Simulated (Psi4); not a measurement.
**One shape, several levels: C8H9F5O2 (SMILES C=C(C)CCOC(=O)C(F)(F)C(F)(F)F)**

Aim: a comparison of 6 runs (HF/3-21G, B3LYP/6-31G*, wB97X/def2-SVP, B3LYP/6-311G**, MP2/pcseg-1) of C8H9F5O2. 

The calculation is run with Psi4 1.11.

### 1 The structure to begin with

The species is C8H9F5O2 (24 atoms), meant as a singlet with charge 0. As SMILES, `C=C(C)CCOC(=O)C(F)(F)C(F)(F)F`. The shape is that of a GFN2-xTB optimisation. This is one conformer, not always the lowest.

Some bond lengths: C1–C2 1.323 Å, C2–C3 1.500 Å, C2–C4 1.506 Å, C4–C5 1.519 Å, C5–O6 1.441 Å, O6–C7 1.308 Å, C7–O8 1.193 Å, C7–C9 1.562 Å, C9–F10 1.345 Å, C9–F11 1.350 Å, C9–C12 1.551 Å, C12–F13 1.327 Å, C12–F14 1.335 Å, C12–F15 1.331 Å, C1–H16 1.076 Å, C1–H17 1.075 Å. Some angles: C1–C2–C3 122.0°, C1–C2–C4 124.6°, C3–C2–C4 113.3°, C2–C4–C5 114.9°, C4–C5–O6 107.3°, C5–O6–C7 116.8°, O6–C7–O8 128.3°, O6–C7–C9 109.1°, O8–C7–C9 122.5°, C7–C9–F10 110.8°.

### 2 Energy and gradient at HF/3-21G (run 1)

Input file calc.py:

```python
import psi4

psi4.set_memory('3300 MB')
psi4.set_num_threads(1)
psi4.core.set_output_file('run.log', False)

m = psi4.geometry("""
C     -3.036150    -1.309680     0.245600
C     -2.695990    -0.044430     0.065070
C     -3.713040     1.057310     0.042630
C     -1.284610     0.442300    -0.136110
C     -0.227240    -0.648540    -0.144180
O      1.046550    -0.008370    -0.356460
C      2.091010    -0.789100    -0.452520
O      2.133990    -1.979190    -0.381710
C      3.369750     0.087810    -0.643810
F      4.341710    -0.612730    -1.255690
F      3.114250     1.168420    -1.411590
C      3.888340     0.571670     0.736000
F      4.954750     1.354440     0.627810
F      2.939740     1.261890     1.373220
F      4.213940    -0.463820     1.506750
H     -4.066110    -1.590610     0.383780
H     -2.325630    -2.115950     0.264640
H     -3.688070     1.576390    -0.914550
H     -3.496710     1.788490     0.820190
H     -4.713600     0.666200     0.200420
H     -1.038410     1.156420     0.654420
H     -1.228360     0.985410    -1.083380
H     -0.391980    -1.370300    -0.949470
H     -0.188140    -1.184020     0.808930
symmetry c1
""")

psi4.set_options({
    'basis': '3-21G',
    'puream': True,
    'e_convergence': 1e-09,
    'd_convergence': 1e-08,
    'scf_type': 'direct',
})

e, wfn = psi4.gradient("scf", return_wfn=True)
print('gradient / Eh bohr^-1')
print(e.np.round(6))
print(f'energy = {wfn.energy():.10f} Eh')
for k, v in sorted(psi4.core.scalar_variables().items()):
    print(f'{k:45s} {v:18.10f}')
```

Launch:

```console
$ python calc.py
```

run.log:

```text
[...]
  Running in c1 symmetry.
[...]
  Nuclear repulsion = 1111.675702342867680
[...]
  Multiplicity = 1
[...]
  Nalpha       = 59
  Nbeta        = 59
[...]
    Number of basis functions: 153
[...]
   @DF-RHF iter   1:  -949.50817275625184   -1.38418e+00   5.48533e-03 DIIS/ADIIS
[...]
   @RHF iter  20:  -949.86320904016816   -5.00222e-12   7.61459e-09 DIIS
[...]
  @RHF Final Energy:  -949.86320904016816
   => Energetics <=
    Nuclear Repulsion Energy =           1111.6757023428676803
    One-Electron Energy =               -3522.1491228637160020
    Two-Electron Energy =                1460.6102114806801637
    Total Energy =                       -949.8632090401681580
[...]
  -Total Gradient:
     Atom            X                  Y                   Z
    ------   -----------------  -----------------  -----------------
       1        0.000231391516    -0.002824755062     0.000385052416
       2       -0.000615929403     0.012475738570    -0.001362210172
       3        0.007111383450    -0.005598337742    -0.000107673047
       4       -0.007787088704    -0.009102787071     0.001671743842
       5        0.021437177462     0.018711013373    -0.004427631716
       6        0.001330774944    -0.009110530022     0.000126959500
       7       -0.045371003528    -0.011188916692     0.005925166320
       8        0.004460154060     0.002590947201    -0.000365118662
       9        0.012515543248     0.001692267332    -0.019497477951
      10       -0.006736233770     0.011635996788    -0.002963981075
      11        0.006715216471    -0.008267342476    -0.002119618505
      12        0.008194602334     0.002251662575     0.012783386349
[...]
```

On the terminal:

```text
gradient / Eh bohr^-1
[[ 2.3100e-04 -2.8250e-03  3.8500e-04]
 [-6.1600e-04  1.2476e-02 -1.3620e-03]
 [ 7.1110e-03 -5.5980e-03 -1.0800e-04]
 [-7.7870e-03 -9.1030e-03  1.6720e-03]
 [ 2.1437e-02  1.8711e-02 -4.4280e-03]
 [ 1.3310e-03 -9.1110e-03  1.2700e-04]
 [-4.5371e-02 -1.1189e-02  5.9250e-03]
 [ 4.4600e-03  2.5910e-03 -3.6500e-04]
 [ 1.2516e-02  1.6920e-03 -1.9497e-02]
 [-6.7360e-03  1.1636e-02 -2.9640e-03]
 [ 6.7150e-03 -8.2670e-03 -2.1200e-03]
 [ 8.1950e-03  2.2520e-03  1.2783e-02]
 [-1.0201e-02 -6.4240e-03  8.4750e-03]
 [ 1.0141e-02 -3.1940e-03  1.0980e-03]
 [-2.9400e-04  1.3664e-02 -5.0100e-04]
 [-2.4960e-03 -2.6600e-04  2.4500e-04]
 [ 1.0540e-03 -1.4870e-03  4.0000e-05]
 [ 7.9500e-04  6.0500e-04 -1.9900e-03]
 [ 1.2800e-03  1.0060e-03  1.5080e-03]
 [-1.8810e-03 -2.4540e-03  4.7000e-04]
 [ 7.2300e-04  3.1910e-03  4.2440e-03]
 [-4.2500e-04  2.4550e-03 -4.7790e-03]
 [-1.1460e-03 -6.2300e-03 -7.7630e-03]
 [ 9.6300e-04 -4.1310e-03  8.9050e-03]]
energy = -949.8632090402 Eh
CURRENT ENERGY                                   -949.8632090402
CURRENT REFERENCE ENERGY                         -949.8632090402
DD SOLVATION ENERGY                                 0.0000000000
HF KINETIC ENERGY                                 947.2277941693
HF POTENTIAL ENERGY                             -1897.0910032094
HF TOTAL ENERGY                                  -949.8632090402
HF VIRIAL RATIO                                     2.0027822398
NUCLEAR REPULSION ENERGY                         1111.6757023429
ONE-ELECTRON ENERGY                             -3522.1491228637
PCM POLARIZATION ENERGY                             0.0000000000
PE ENERGY                                           0.0000000000
SCF ITERATION ENERGY                             -949.8632090402
SCF ITERATIONS                                     20.0000000000
SCF TOTAL ENERGY                                 -949.8632090402
TWO-ELECTRON ENERGY                              1460.6102114807
```

Run time: 33 s. Hardware: 1 thread of Intel Xeon Platinum 8488C (Sapphire Rapids), shared host; peak memory 0.5 GiB.

### 3 Energy and gradient at B3LYP/6-31G(d) (density fitting, spherical functions) (run 2)

Input file job.py:

```python
import psi4

psi4.set_memory(3300000000)
psi4.set_num_threads(1)
psi4.core.set_output_file('psi4.out', False)

mol = psi4.geometry("""
0 1
C     -3.036150    -1.309680     0.245600
C     -2.695990    -0.044430     0.065070
C     -3.713040     1.057310     0.042630
C     -1.284610     0.442300    -0.136110
C     -0.227240    -0.648540    -0.144180
O      1.046550    -0.008370    -0.356460
C      2.091010    -0.789100    -0.452520
O      2.133990    -1.979190    -0.381710
C      3.369750     0.087810    -0.643810
F      4.341710    -0.612730    -1.255690
F      3.114250     1.168420    -1.411590
C      3.888340     0.571670     0.736000
F      4.954750     1.354440     0.627810
F      2.939740     1.261890     1.373220
F      4.213940    -0.463820     1.506750
H     -4.066110    -1.590610     0.383780
H     -2.325630    -2.115950     0.264640
H     -3.688070     1.576390    -0.914550
H     -3.496710     1.788490     0.820190
H     -4.713600     0.666200     0.200420
H     -1.038410     1.156420     0.654420
H     -1.228360     0.985410    -1.083380
H     -0.391980    -1.370300    -0.949470
H     -0.188140    -1.184020     0.808930
symmetry c1
no_reorient
no_com
""")

options = {'basis': '6-31G*', 'reference': 'rks', 'puream': True, 'e_convergence': 1e-09, 'd_convergence': 1e-08, 'scf_type': 'df', 'dft_radial_points': 99, 'dft_spherical_points': 590}
psi4.set_options(options)

E, wfn = psi4.gradient('B3LYP', return_wfn=True)
psi4.oeprop(wfn, 'QUADRUPOLE', 'MAYER_INDICES', 'DIPOLE')
print('gradient / Eh bohr^-1')
print(E.np.round(6))
print(f'energy = {wfn.energy():.10f} Eh')
```

Launch:

```console
$ python job.py
```

psi4.out:

```text
[...]
  Running in c1 symmetry.
[...]
  Nuclear repulsion = 1111.675702342867680
[...]
  Multiplicity = 1
[...]
  Nalpha       = 59
  Nbeta        = 59
[...]
    Number of basis functions: 228
[...]
   @DF-RKS iter   1:  -959.31419797319359   -2.61521e-01   4.96192e-03 DIIS/ADIIS
[...]
   @DF-RKS iter  13:  -959.88413968187479   -7.73070e-12   6.94483e-09 DIIS
[...]
  @DF-RKS Final Energy:  -959.88413968187479
   => Energetics <=
    Nuclear Repulsion Energy =           1111.6757023428676803
    One-Electron Energy =               -3532.7305133887721240
    Two-Electron Energy =                1555.3418842789205883
    DFT Exchange-Correlation Energy =     -94.1712129148907735
    Empirical Dispersion Energy =           0.0000000000000000
    VV10 Nonlocal Energy =                  0.0000000000000000
    Total Energy =                       -959.8841396818746716
[...]
 Multipole Moments:
 ------------------------------------------------------------------------------------
     Multipole            Electronic (a.u.)      Nuclear  (a.u.)        Total (a.u.)
 ------------------------------------------------------------------------------------
 L = 1.  Multiply by 2.5417464519 to convert [e a0] to [Debye]
 Dipole X            :       -323.9261267          322.6504025           -1.2757242
 Dipole Y            :         -8.2319050            8.6726902            0.4407852
 Dipole Z            :         -0.1798410            0.2271451            0.0473040
 Magnitude           :                                                    1.3505560
 L = 2.  Multiply by 1.3450342976 to convert [e a0^2] to [Debye ang]
 Quadrupole XX       :      -4387.8620576         4322.3112490          -65.5508086
 Quadrupole XY       :       -174.9352208          176.3410023            1.4057815
[...]
```

On the terminal:

```text
gradient / Eh bohr^-1
[[ 2.5620e-03  9.4530e-03 -1.3060e-03]
 [-4.1470e-03 -1.2473e-02  1.8400e-03]
 [ 5.5000e-05  3.9780e-03 -4.9000e-04]
 [-4.2160e-03  6.7900e-03 -2.6400e-04]
 [ 5.5610e-03  2.7550e-03 -9.6600e-04]
 [ 1.4170e-02 -1.4683e-02  4.3000e-05]
 [-2.3684e-02 -1.3806e-02  6.5100e-03]
 [ 5.2900e-04  2.3582e-02 -1.0800e-03]
 [ 1.4730e-03  7.0300e-04 -4.7310e-03]
 [-1.7050e-03  7.1400e-03 -2.8890e-03]
 [ 4.3070e-03 -6.3530e-03 -4.1800e-04]
 [-5.2400e-04 -1.8320e-03 -1.6250e-03]
 [-8.9450e-03 -5.7060e-03  7.6920e-03]
 [ 1.0071e-02 -5.3460e-03 -6.3900e-04]
 [-1.7110e-03  1.2517e-02 -1.6130e-03]
 [ 7.1240e-03  2.1750e-03 -1.0170e-03]
 [-5.5030e-03  6.1260e-03 -1.3800e-04]
 [ 1.0010e-03 -4.4170e-03  4.4530e-03]
 [ 2.0300e-04 -5.4030e-03 -3.4370e-03]
 [ 5.7650e-03  2.8400e-04 -6.8800e-04]
 [-1.0990e-03 -4.0350e-03 -1.2000e-03]
 [-8.4100e-04 -3.5660e-03  2.2060e-03]
 [-3.6000e-04  8.3100e-04 -8.7000e-04]
 [-9.1000e-05  1.2950e-03  6.3200e-04]]
energy = -959.8841396819 Eh
```

Wall time 2.3 min (1 thread of Intel Xeon Platinum 8488C (Sapphire Rapids), shared host); peak memory 2.3 GiB.

Runs 3 to 5 aren't shown in full; the table further down has their settings and results.

### 4 The energy at MP2/pcseg-1 (density fitting, density fitting for correlation) (run 6)

Input file calc.py:

```python
import psi4

psi4.set_memory('3300 MB')
psi4.set_num_threads(1)
psi4.core.set_output_file('psi4.out', False)

mol = psi4.geometry("""
0 1
C     -5.73749197    -2.47493651     0.46411674
C     -5.09468273    -0.08396053     0.12296448
C     -7.01662869     1.99802633     0.08055902
C     -2.42756108     0.83582586    -0.25721062
C     -0.42942136    -1.22556298    -0.27246071
O      1.97769288    -0.01581701    -0.67361177
C      3.95143622    -1.49118288    -0.85513887
O      4.03265665    -3.74012705    -0.72132736
C      6.36790461     0.16593685    -1.21662458
F      8.20464281    -1.15789189    -2.37291020
F      5.88507958     2.20799380    -2.66751850
C      7.34789768     1.08029973     1.39083843
F      9.36312052     2.55952065     1.18638896
F      5.55530348     2.38462650     2.59500971
F      7.96319251    -0.87649277     2.84734484
H     -7.68383429    -3.00581727     0.72523909
H     -4.39480377    -3.99856599     0.50009712
H     -6.96944223     2.97894537    -1.72824903
H     -6.60782424     3.37975628     1.54993447
H     -8.90741306     1.25893554     0.37873891
H     -1.96231051     2.18531709     1.23667457
H     -2.32126398     1.86215502    -2.04729149
H     -0.74073485    -2.58949171    -1.79423826
H     -0.35553307    -2.23747353     1.52865615
units au
symmetry c1
no_reorient
no_com
""")

psi4.set_options({
    'basis': 'pcseg-1',
    'puream': True,
    'e_convergence': 1e-09,
    'd_convergence': 1e-08,
    'scf_type': 'df',
    'num_frozen_docc': 15,
})

energy_value, wavefunction = psi4.energy("mp2", molecule=mol, return_wfn=True)
print(f'mp2 energy: {energy_value:.10f} Eh')
```

Launch:

```console
$ python calc.py
```

psi4.out:

```text
[...]
  Running in c1 symmetry.
[...]
  Nuclear repulsion = 1111.675702771340639
[...]
  Multiplicity = 1
[...]
  Nalpha       = 59
  Nbeta        = 59
[...]
    Number of basis functions: 255
[...]
   @DF-RHF iter   1:  -954.40473177055776   -6.71180e-01   3.61595e-03 ADIIS/DIIS
[...]
   @DF-RHF iter  13:  -954.81495064626529   -3.52429e-11   8.39253e-09 DIIS
[...]
  @DF-RHF Final Energy:  -954.81495064626529
   => Energetics <=
    Nuclear Repulsion Energy =           1111.6757027713406387
    One-Electron Energy =               -3528.6445224061117187
    Two-Electron Energy =                1462.1538689885057920
    Total Energy =                       -954.8149506462652880
[...]
 Multipole Moments:
 ------------------------------------------------------------------------------------
     Multipole            Electronic (a.u.)      Nuclear  (a.u.)        Total (a.u.)
 ------------------------------------------------------------------------------------
 L = 1.  Multiply by 2.5417464519 to convert [e a0] to [Debye]
 Dipole X            :       -324.1433806          322.6504024           -1.4929782
 Dipole Y            :         -8.2563336            8.6726902            0.4163566
 Dipole Z            :         -0.1793349            0.2271451            0.0478102
 Magnitude           :                                                    1.5506845
[...]
```

On the terminal:

```text
mp2 energy: -957.1602746845 Eh
```

It took 28 s on 1 thread of Intel Xeon Platinum 8488C (Sapphire Rapids), shared host; peak memory 0.92 GiB.

### 5 The series

```csv
run,level,integrals,integral approximation,energy (Eh),dipole moment (D),HOMO energy (eV),LUMO energy (eV),wall time
1,HF/3-21G,direct,none,-949.863209,3.82,-10.05,3.47,33 s
2,"B3LYP/6-31G* (density fitting, spherical functions)",df,program's default,-959.884140,3.43,-7.11,-0.70,2.3 min
3,"B3LYP/6-31G* (density fitting, Cartesian functions)",df,program's default,-959.896084,3.44,-7.12,-0.71,2.4 min
4,wB97X/def2-SVP (density fitting),df,program's default,-958.982352,3.54,-9.96,1.63,3.5 min
5,B3LYP/6-311G** (density fitting),df,program's default,-960.178709,3.59,-7.36,-1.05,2.5 min
6,"MP2/pcseg-1 (density fitting, density fitting for correlation)",df,program's default,-957.160275,–,-10.14,3.26,28 s
```

### 6 What came out

```
                                           quantity          value
                                run 6: total energy  -957.16027 Eh
         run 6: HOMO energy (Hartree–Fock orbitals)      -10.14 eV
         run 6: LUMO energy (Hartree–Fock orbitals)        3.26 eV
       run 6: HOMO–LUMO gap (Hartree–Fock orbitals)       13.41 eV
run 6: correlation energy (15 core orbitals frozen)    -2345.3 mEh
```

In words: Over runs 1, 2, 3, 4, 5 the dipole moment (its size) runs from 3.43 D (B3LYP/6-31G*) to 3.82 D (HF/3-21G). The two ends differ in method and basis. Over runs 1, 2, 3, 4, 5 the HOMO–LUMO gap runs from 6.31 eV (B3LYP/6-311G**) to 13.52 eV (HF/3-21G). Totals of different functionals can't be ranked against each other. All runs together took 12 min, the longest 3.5 min.
